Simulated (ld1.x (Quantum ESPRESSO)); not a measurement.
**K: generating and testing a PAW potential**

Task: generate the file, and judge it by its errors in other configurations, its logarithmic derivatives, its ghosts and its cutoff.

Method: ld1.x (Quantum ESPRESSO) 7.5, LDA (PW92), scalar-relativistic.

### 1 The atom and the settings

The settings as typed:

```json
{"element": "potassium (K, Z = 19)", "type": "PAW", "frozen core": "[Ne]", "valence charge": "9", "reference configuration": "3s2 3p6 4s1 4p0", "partial waves": "3s (bound): rcut 1.75, rcutus 2.30 bohr; 4s (bound): rcut 1.75, rcutus 2.30 bohr; 3p (bound): rcut 2.15, rcutus 2.50 bohr; 4p (bound, empty): rcut 2.15, rcutus 2.50 bohr; 3d channel at 0.45 Ry: rcut 2.05, rcutus 2.55 bohr; 3d channel at 3.2 Ry: rcut 2.05, rcutus 2.55 bohr", "local potential": "all-electron potential smoothed inside 1.90 bohr (lloc = -1)", "core correction": "Bessel-smoothed model core inside 1.60 bohr", "augmentation charge": "PSQ, inside the norm-conserving radii"}
```

### 2 Generating the potential

File K.in:

```
 &input
   title='K', zed=19., rel=1, dft='PW', iswitch=3,
   config='[Ar] 3d-2 4s1 4p0',
   nld=3, rlderiv=2.75, eminld=-5.0, emaxld=5.0, deld=0.02
 /
 &inputp
   pseudotype=3, lpaw=.true., tm=.true., lloc=-1, rcloc=1.90,
   nlcc=.true., new_core_ps=.true., rcore=1.60,
   which_augfun='PSQ', rmatch_augfun_nc=.true.,
   file_pseudopw='K.UPF', file_wfcaegen='ae.wfc', file_wfcncgen='nc.wfc', file_beta='beta', file_chi='chi', file_wfcusgen='us.wfc'
 /
6
3S  1  0   2.00   0.00  1.75  2.30  0.0
4S  2  0   1.00   0.00  1.75  2.30  0.0
3P  2  1   6.00   0.00  2.15  2.50  0.0
4P  3  1   0.00   0.00  2.15  2.50  0.0
3D  3  2  -2.00   0.45  2.05  2.55  0.0
3D  3  2  -2.00   3.20  2.05  2.55  0.0
 &test
   configts(1)='3s2 3p6 4s1 4p0'
 /
```

The run is started by

```sh
$ ld1.x < K.in > K.out
```

What the program wrote to K.out (without the banner and most projector matrices):

```text
     Program LD1 v.7.5
     --------------------------- All-electron run ----------------------------

     K
     scalar relativistic calculation

     atomic number is 19.00
     dft =PW   lsd =0 sic =0 latt =0  beta=0.20 tr2=1.0E-14
     Exchange-correlation= PW
                           (   1   4   0   0   0   0   0)
     mesh =1165 r(mesh) = 100.03909 a.u. xmin = -7.00 dx = 0.01250
     1 Ry =  13.60569312 eV, c = 137.03599908

     n l     nl                  e(Ry)          e(Ha)          e(eV)
     1 0     1S 1( 2.00)      -258.0927      -129.0463     -3511.5295
     2 0     2S 1( 2.00)       -25.8901       -12.9451      -352.2531
     2 1     2P 1( 6.00)       -20.5812       -10.2906      -280.0220
     3 0     3S 1( 2.00)        -2.5858        -1.2929       -35.1818
     3 1     3P 1( 6.00)        -1.3846        -0.6923       -18.8389
     4 0     4S 1( 1.00)        -0.1784        -0.0892        -2.4278
     4 1     4P 1( 0.00)        -0.0616        -0.0308        -0.8384

     final scf error:  2.6E-15 reached in  26 iterations

     Etot =   -1201.117112 Ry,    -600.558556 Ha,  -16342.030826 eV

     Ekin =    1207.502420 Ry,     603.751210 Ha,   16428.907366 eV
     Encl =   -2861.565383 Ry,   -1430.782691 Ha,  -38933.580447 eV
     Eh   =     516.511004 Ry,     258.255502 Ha,    7027.490213 eV
     Exc  =     -63.565153 Ry,     -31.782576 Ha,    -864.847958 eV

     normalization and overlap integrals

     s(1S/1S) =  1.000000  <r> =   0.0812  <r2> =    0.0089  r(max) =   0.0533
     s(2S/2S) =  1.000000  <r> =   0.3890  <r2> =    0.1795  r(max) =   0.3184
     s(2P/2P) =  1.000000  <r> =   0.3512  <r2> =    0.1530  r(max) =   0.2640
     s(3S/3S) =  1.000000  <r> =   1.2705  <r2> =    1.8732  r(max) =   1.0704
     s(3P/3P) =  1.000000  <r> =   1.4378  <r2> =    2.4654  r(max) =   1.1538
     s(4S/4S) =  1.000000  <r> =   4.9020  <r2> =   27.8046  r(max) =   4.0272
     s(4P/4P) =  1.000000  <r> =   6.9464  <r2> =   56.1499  r(max) =   5.7148

     ------------------------ End of All-electron run ------------------------

     --------------------- Generating PAW atomic setup --------------------

      Generating local potential from pseudized AE potential:
      Matching radius rcloc =   1.9000

      Local pseudo, rcloc= 1.879 Estimated cut-off energy=     6.98 Ry

      Computing core charge for nlcc:

       r > 1.62 : true rho core
      Core charge pseudized with two Bessel functions
      Integrated core pseudo-charge :   0.03
      Wfc-us  3S rcutus= 2.295  Estimated cut-off energy=    10.41 Ry
      Wfc-us  4S rcutus= 2.295  Estimated cut-off energy=    21.52 Ry
      Wfc-us  3P rcutus= 2.473  Estimated cut-off energy=    13.76 Ry
      Wfc-us  4P rcutus= 2.473  Estimated cut-off energy=    25.92 Ry
      Wfc-us  3D rcutus= 2.536  Estimated cut-off energy=    18.81 Ry
      Wfc-us  3D rcutus= 2.536  Estimated cut-off energy=    17.60 Ry

     Required augmentation: PSQ   radius:    2.550000

     Q pseudized with Bessel functions
     Expected ecutrho=     113.6051 due to l1=  0   l2=  2

     Estimated PAW energy = -109.791712 Ryd

     The PAW screened D coefficients
     0.91825     1.08619     0.00000     0.00000     0.00000     0.00000
     1.08619     0.46769     0.00000     0.00000     0.00000     0.00000
     0.00000     0.00000    -0.78716     0.04277     0.00000     0.00000
     0.00000     0.00000     0.04277    -0.03497     0.00000     0.00000
     0.00000     0.00000     0.00000     0.00000    -0.06248     0.12293
     0.00000     0.00000     0.00000     0.00000     0.12293     0.53283

     The PAW descreened D coefficients (US)
     0.80566    -0.13078     0.00000     0.00000     0.00000     0.00000
    -0.13078    -0.47073     0.00000     0.00000     0.00000     0.00000
     0.00000     0.00000     1.49790    -0.03994     0.00000     0.00000
     0.00000     0.00000    -0.03994    -0.33152     0.00000     0.00000
     0.00000     0.00000     0.00000     0.00000     0.50280     0.94815
     0.00000     0.00000     0.00000     0.00000     0.94815     1.58103

     ------------------- End of pseudopotential generation -------------------

     [... the all-electron block is printed once more ...]


     Computing logarithmic derivative in   2.75063
     Computing logarithmic derivative in   2.75063
     Computing the partial wave expansion
     R is outside the sphere for l=    0 j= 0.00
     R is outside the sphere for l=    0 j= 0.00
     R is outside the sphere for l=    1 j= 0.00
     R is outside the sphere for l=    1 j= 0.00
     R is outside the sphere for l=    2 j= 0.00
     R is outside the sphere for l=    2 j= 0.00

     ---------------------- Testing the pseudopotential ----------------------

     K
     scalar relativistic calculation

     atomic number is 19.00   valence charge is  9.00
     dft = SLA  PW   NOGX NOGC   lsd =0 sic =0 latt =0  beta=0.20 tr2=1.0E-14
     mesh =1165 r(mesh) = 100.03909 xmin = -7.00 dx = 0.01250

     n l     nl             e AE (Ry)        e PS (Ry)    De AE-PS (Ry)
     1 0     3S   1( 2.00)       -2.58581       -2.58580       -0.00001
     2 1     3P   1( 6.00)       -1.38463       -1.38463       -0.00001
     2 0     4S   1( 1.00)       -0.17844       -0.17844       -0.00000
     3 1     4P   1( 0.00)       -0.06162       -0.06162       -0.00000

     eps = 9.9E-16  iter =  4

     Etot =   -1201.117112 Ry,    -600.558556 Ha,  -16342.030826 eV
     Etotps =  -109.791709 Ry,     -54.895855 Ha,   -1493.792305 eV

     Ekin =      70.553112 Ry,      35.276556 Ha,     959.923996 eV
     Encl =    -162.388867 Ry,     -81.194433 Ha,   -2209.413087 eV
     Ehrt =      45.609213 Ry,      22.804606 Ha,     620.544953 eV
     Ecxc =     -63.565168 Ry,     -31.782584 Ha,    -864.848166 eV
     (Ecc =      -0.010743 Ry,      -0.005372 Ha,      -0.146170 eV)

     ---------------------- End of pseudopotential test ----------------------
```

It took 1.9 s on 1 thread of Neoverse-V1, shared host. This counts the later configuration tests of the new file too.

All-electron and pseudo partial waves u(r) = r·R(r), from the program's wave files:

```
r (bohr)    3p AE   3p PS    3s AE   3s PS
   0.128  -0.3497  0.0139  -0.1190  0.1809
   0.255  -0.4126  0.0539  -0.5012  0.3527
   0.382  -0.1744  0.1168  -0.3116  0.5095
   0.510   0.1494  0.1977   0.0919  0.6462
   0.638   0.4396  0.2896   0.4737  0.7565
   0.765   0.6541  0.3841   0.7478  0.8366
   0.893   0.7927  0.4753   0.9090  0.8865
   1.020   0.8646  0.5549   0.9747  0.9059
   1.148   0.8863  0.6188   0.9720  0.8971
   1.275   0.8723  0.6623   0.9252  0.8642
   1.402   0.8348  0.6841   0.8528  0.8118
   1.530   0.7827  0.6847   0.7676  0.7447
   1.658   0.7229  0.6659   0.6791  0.6689
   1.785   0.6605  0.6316   0.5936  0.5904
   1.912   0.5982  0.5862   0.5137  0.5134
   2.040   0.5376  0.5341   0.4404  0.4407
   2.168   0.4804  0.4800   0.3751  0.3752
   2.295   0.4277  0.4278   0.3181  0.3181
   2.422   0.3794  0.3794   0.2687  0.2687
   2.550   0.3352  0.3352   0.2258  0.2258
   2.678   0.2953  0.2953   0.1891  0.1891
   2.805   0.2599  0.2599   0.1582  0.1582
   2.932   0.2284  0.2284   0.1321  0.1321
   3.060   0.2001  0.2001   0.1099  0.1099
   3.188   0.1752  0.1752   0.0913  0.0913
   3.315   0.1533  0.1533   0.0759  0.0759
```

### 3 Configuration tests

File K.test.in:

```
 &input
   title='K', zed=19., rel=1, dft='PW', iswitch=2,
   config='[Ar] 3d-2 4s1 4p0'
 /
 &test
   file_pseudo='K.UPF', nconf=8,
   configts(1)='3s2 3p6 4s1 4p0',
   configts(2)='3s2 3p6 4s0 4p0',
   configts(3)='3s2 3p6 4s0.5 4p0',
   configts(4)='3s2 3p6 4s0 4p1',
   configts(5)='3s1 3p6 4s1 4p0',
   configts(6)='3s2 3p5 4s1 4p0',
   configts(7)='3s2 3p6 4s1 4p0', lsdts(7)=1,
   configts(8)='3s2 3p6 4s0.5 4p0', lsdts(8)=1
 /
```

The run is started by

```sh
$ ld1.x < K.test.in > K.test.out
```

K.test.out, the pseudopotential blocks, each with the warnings that came before it:

```text
     ---------------------- Testing the pseudopotential ----------------------

     K
     scalar relativistic calculation

     atomic number is 19.00   valence charge is  9.00
     dft =SLA  PW   NOGX NOGC   lsd =0 sic =0 latt =0  beta=0.20 tr2=1.0E-14
     mesh =1165 r(mesh) = 100.03909 xmin = -7.00 dx = 0.01250

     n l     nl             e AE (Ry)        e PS (Ry)    De AE-PS (Ry)
     1 0     3S   1( 2.00)       -2.58581       -2.58580       -0.00001
     2 1     3P   1( 6.00)       -1.38463       -1.38463       -0.00001
     2 0     4S   1( 1.00)       -0.17844       -0.17844       -0.00000
     3 1     4P   1( 0.00)       -0.06162       -0.06162       -0.00000

     eps = 9.9E-16  iter =  4

     Etot =   -1201.117112 Ry,    -600.558556 Ha,  -16342.030826 eV
     Etotps =  -109.791709 Ry,     -54.895855 Ha,   -1493.792305 eV

     Ekin =      70.553112 Ry,      35.276556 Ha,     959.923996 eV
     Encl =    -162.388867 Ry,     -81.194433 Ha,   -2209.413087 eV
     Ehrt =      45.609213 Ry,      22.804606 Ha,     620.544953 eV
     Ecxc =     -63.565168 Ry,     -31.782584 Ha,    -864.848166 eV
     (Ecc =      -0.010743 Ry,      -0.005372 Ha,      -0.146170 eV)

     ---------------------- End of pseudopotential test ----------------------

     ---------------------- Testing the pseudopotential ----------------------

     K
     [...]
     n l     nl             e AE (Ry)        e PS (Ry)    De AE-PS (Ry)
     1 0     3S   1( 2.00)       -3.03990       -3.03873       -0.00117
     2 1     3P   1( 6.00)       -1.83545       -1.83444       -0.00101
     2 0     4S   1( 0.00)       -0.45006       -0.44991       -0.00015
     3 1     4P   1( 0.00)       -0.26752       -0.26937        0.00185

     eps = 6.0E-15  iter =  7

     Etot =   -1200.793436 Ry,    -600.396718 Ha,  -16337.626998 eV
     Etotps =  -109.468066 Ry,     -54.734033 Ha,   -1489.388919 eV
     dEtot_ae =       0.323675 Ry
     dEtot_ps =       0.323643 Ry,   Delta E=       0.000033 Ry

     [...]
     ---------------------- End of pseudopotential test ----------------------

     ---------------------- Testing the pseudopotential ----------------------

     K
     [...]
     n l     nl             e AE (Ry)        e PS (Ry)    De AE-PS (Ry)
     1 0     3S   1( 2.00)       -2.79735       -2.79697       -0.00038
     2 1     3P   1( 6.00)       -1.59502       -1.59469       -0.00033
     2 0     4S   1( 0.50)       -0.32535       -0.32533       -0.00002
     3 1     4P   1( 0.00)       -0.18111       -0.18121        0.00010

     eps = 2.7E-16  iter =  7

     Etot =   -1200.991547 Ry,    -600.495774 Ha,  -16340.322436 eV
     Etotps =  -109.666147 Ry,     -54.833073 Ha,   -1492.083941 eV
     dEtot_ae =       0.125564 Ry
     dEtot_ps =       0.125562 Ry,   Delta E=       0.000002 Ry

     [...]
     ---------------------- End of pseudopotential test ----------------------

     ---------------------- Testing the pseudopotential ----------------------

     K
     [...]
     n l     nl             e AE (Ry)        e PS (Ry)    De AE-PS (Ry)
     1 0     3S   1( 2.00)       -2.69637       -2.69494       -0.00143
     2 1     3P   1( 6.00)       -1.49337       -1.49203       -0.00133
     2 0     4S   1( 0.00)       -0.22710       -0.22673       -0.00037
     3 1     4P   1( 1.00)       -0.10363       -0.10352       -0.00011

     eps = 3.9E-15  iter = 15

     Etot =   -1200.997436 Ry,    -600.498718 Ha,  -16340.402557 eV
     Etotps =  -109.672110 Ry,     -54.836055 Ha,   -1492.165069 eV
     dEtot_ae =       0.119676 Ry
     dEtot_ps =       0.119600 Ry,   Delta E=       0.000076 Ry

     [...]
     ---------------------- End of pseudopotential test ----------------------

     BEWARE! Errors in PS-KS equations
     Warning: n=1, l=0 expected 0 nodes, found 1
     Warning: n=2, l=0 expected 1 nodes, found 6
     Warning: n=2, l=1 expected 0 nodes, found 1
     ---------------------- Testing the pseudopotential ----------------------

     K
     [...]
     n l     nl             e AE (Ry)        e PS (Ry)    De AE-PS (Ry)
     1 0     3S   1( 1.00)       -3.58912       -3.70156        0.11244  !
     2 1     3P   1( 6.00)       -2.34719       -2.34719        0.00000
     2 0     4S   1( 1.00)       -0.65032       -0.63252       -0.01780  !
     3 1     4P   1( 0.00)       -0.43549       -0.44076        0.00528  !

     eps = 1.5E-24  iter =  6

     Etot =   -1198.042281 Ry,    -599.021140 Ha,  -16300.195618 eV
     Etotps =   -71.185699 Ry,     -35.592850 Ha,    -968.530781 eV
     dEtot_ae =       3.074831 Ry
     dEtot_ps =      38.606010 Ry,   Delta E=     -35.531179 Ry

     [...]
     ---------------------- End of pseudopotential test ----------------------

     ---------------------- Testing the pseudopotential ----------------------

     K
     [...]
     n l     nl             e AE (Ry)        e PS (Ry)    De AE-PS (Ry)
     1 0     3S   1( 2.00)       -3.54952       -3.54890       -0.00062
     2 1     3P   1( 5.00)       -2.31191       -2.31123       -0.00068
     2 0     4S   1( 1.00)       -0.64635       -0.64577       -0.00057
     3 1     4P   1( 0.00)       -0.43338       -0.48147        0.04809  !

     eps = 8.5E-15  iter = 27

     Etot =   -1199.282063 Ry,    -599.641032 Ha,  -16317.063721 eV
     Etotps =  -107.958077 Ry,     -53.979038 Ha,   -1468.844461 eV
     dEtot_ae =       1.835048 Ry
     dEtot_ps =       1.833633 Ry,   Delta E=       0.001416 Ry

     [...]
     ---------------------- End of pseudopotential test ----------------------

     ---------------------- Testing the pseudopotential ----------------------

     K
     [...]
     n l     nl             e AE (Ry)        e PS (Ry)    De AE-PS (Ry)
     1 0     3S   1( 1.00)       -2.58180       -2.58173       -0.00007
     2 1     3P   1( 3.00)       -1.38162       -1.38158       -0.00004
     2 0     4S   1( 1.00)       -0.19305       -0.19306        0.00000
     3 1     4P   1( 0.00)       -0.07092       -0.07092       -0.00000
     1 0     3S   2( 1.00)       -2.57849       -2.57851        0.00002
     2 1     3P   2( 3.00)       -1.37635       -1.37635       -0.00000
     2 0     4S   2( 0.00)       -0.14644       -0.14641       -0.00002
     3 1     4P   2( 0.00)       -0.03811       -0.03811       -0.00000

     eps = 6.5E-15  iter =  7

     Etot =   -1201.127771 Ry,    -600.563885 Ha,  -16342.175853 eV
     Etotps =  -109.802375 Ry,     -54.901188 Ha,   -1493.937424 eV
     dEtot_ae =      -0.010659 Ry
     dEtot_ps =      -0.010666 Ry,   Delta E=       0.000007 Ry

     [...]
     ---------------------- End of pseudopotential test ----------------------

     ---------------------- Testing the pseudopotential ----------------------

     K
     [...]
     n l     nl             e AE (Ry)        e PS (Ry)    De AE-PS (Ry)
     1 0     3S   1( 1.00)       -2.79686       -2.79644       -0.00042
     2 1     3P   1( 3.00)       -1.59518       -1.59482       -0.00036
     2 0     4S   1( 0.50)       -0.33730       -0.33728       -0.00002
     3 1     4P   1( 0.00)       -0.19004       -0.19012        0.00008
     1 0     3S   2( 1.00)       -2.79478       -2.79441       -0.00037
     2 1     3P   2( 3.00)       -1.59179       -1.59146       -0.00033
     2 0     4S   2( 0.00)       -0.30504       -0.30500       -0.00004
     3 1     4P   2( 0.00)       -0.16394       -0.16407        0.00014

     eps = 3.5E-15  iter =  7

     Etot =   -1200.995359 Ry,    -600.497680 Ha,  -16340.374298 eV
     Etotps =  -109.669962 Ry,     -54.834981 Ha,   -1492.135843 eV
     dEtot_ae =       0.121753 Ry
     dEtot_ps =       0.121748 Ry,   Delta E=       0.000005 Ry

     [...]
     ---------------------- End of pseudopotential test ----------------------
```

1 test gave no usable energy difference (3s1 3p6 4s1 4p0).

Excitation and ionisation energies from 3s2 3p6 4s1 4p0, with the error of the potential. Spin-polarised rows fill open shells by Hund's rule and count from the unpolarised reference.

| valence configuration | charge | ΔE all-electron (eV) | error AE − PS (meV) |
| --- | --- | --- | --- |
| 3s2 3p6 4s0 4p0 | +1 | 4.404 | +0.4 |
| 3s2 3p6 4s0.5 4p0 | +0.5 | 1.708 | 0.0 |
| 3s2 3p6 4s0 4p1 | 0 | 1.628 | +1.0 |
| 3s2 3p5 4s1 4p0 | +1 | 24.967 | +19 |
| 3s2 3p6 4s1 4p0 (spin-polarised) | 0 | -0.145 | +0.1 |
| 3s2 3p6 4s0.5 4p0 (spin-polarised) | +0.5 | 1.657 | +0.1 |

### 4 Scattering by logarithmic derivatives

Taken from the files of the generation run. The phase is arctan(r·u′/u) with u = r·R, unwrapped, with energies in Ry. A pole is an energy at which the radial function vanishes at the test radius. The pseudo phase is shifted by a multiple of π to meet the all-electron one at the reference energy. Levels narrower than the energy grid can be missing from the poles. Left out: p, where the overlap operator is not positive , so their phases aren't trusted. The last column is the largest difference on the grid between −1 and +1 Ry.

| channel | radius (bohr) | reference (Ry) | poles AE | poles PS | window around the reference with phases within 0.05 rad (Ry) | largest difference near zero (rad) |
| --- | --- | --- | --- | --- | --- | --- |
| s | 2.75 | -0.18 | -2.50, 3.24 | -2.50, 3.36 | the whole range | 0.006 |
| d | 2.75 | 0.45 | 0.78 | 0.78, 4.98 | the whole range | 0.010 |

Phases (rad) along the scan:

```
E (Ry)    d AE    d PS    s AE    s PS
 -5.00   1.410   1.409   1.390   1.390
 -4.48   1.401   1.400   1.375   1.376
 -3.96   1.390   1.390   1.355   1.355
 -3.44   1.378   1.377   1.321   1.321
 -2.92   1.361   1.360   1.203   1.203
 -2.40   1.340   1.339  -1.662  -1.662
 -1.88   1.311   1.309  -1.794  -1.794
 -1.36   1.266   1.263  -1.863  -1.863
 -0.84   1.182   1.179  -1.951  -1.951
 -0.32   0.951   0.944  -2.113  -2.113
  0.20  -0.609  -0.614  -2.531  -2.531
  0.72  -1.539  -1.540  -3.597  -3.592
  1.24  -1.754  -1.757  -4.268  -4.262
  1.76  -1.964  -1.971  -4.497  -4.491
  2.28  -2.514  -2.531  -4.605  -4.599
  2.80  -3.891  -3.895  -4.671  -4.664
  3.32  -4.394  -4.394  -4.719  -4.709
  3.84  -4.556  -4.558  -4.760  -4.747
  4.36  -4.639  -4.644  -4.800  -4.781
  4.88  -4.694  -4.702  -4.845  -4.815
```

### 5 Cutoff and ghost test in a Bessel basis

This step uses the generator's waves and projectors in a separate script. Basis: spherical Bessel functions vanishing at 20 bohr, q² up to the cutoff; potential fixed at the reference.

No cutoffs are read. The overlap operator is not positive in p (lowest eigenvalue -1.056), so the test is not defined there. The ghost test is not conclusive.

### 6 Summary of results

```
                                                quantity                                           value
                                                 cutoffs                                  not determined
                                            bound ghosts                                  not determined
         largest test error (AE − PS), unpolarised tests  +19 meV, for 3s2 3p5 4s1 4p0 (1 test unsolved)
largest phase difference near zero energy, channels read                                       0.010 rad
         lowest eigenvalue of the overlap (Bessel basis)                                      -1.056 (p)
               density cutoff estimated by the generator                                          114 Ry
```

What this shows: The overlap operator is not positive definite in p, so a plane-wave run would break down once the basis is large enough. The worst unpolarised test, 3s2 3p5 4s1 4p0, is off by 19 meV on 25.0 eV; by total energies transferability rates as good where solved. Of the tests 1 gave no usable energy difference, which is a warning in itself. No cutoffs are read. Ghosts could not be judged. Near zero energy the phases of the channels with partial waves that could be evaluated agree within 0.010 rad. These are tests on the free atom; a crystal test is still owed.
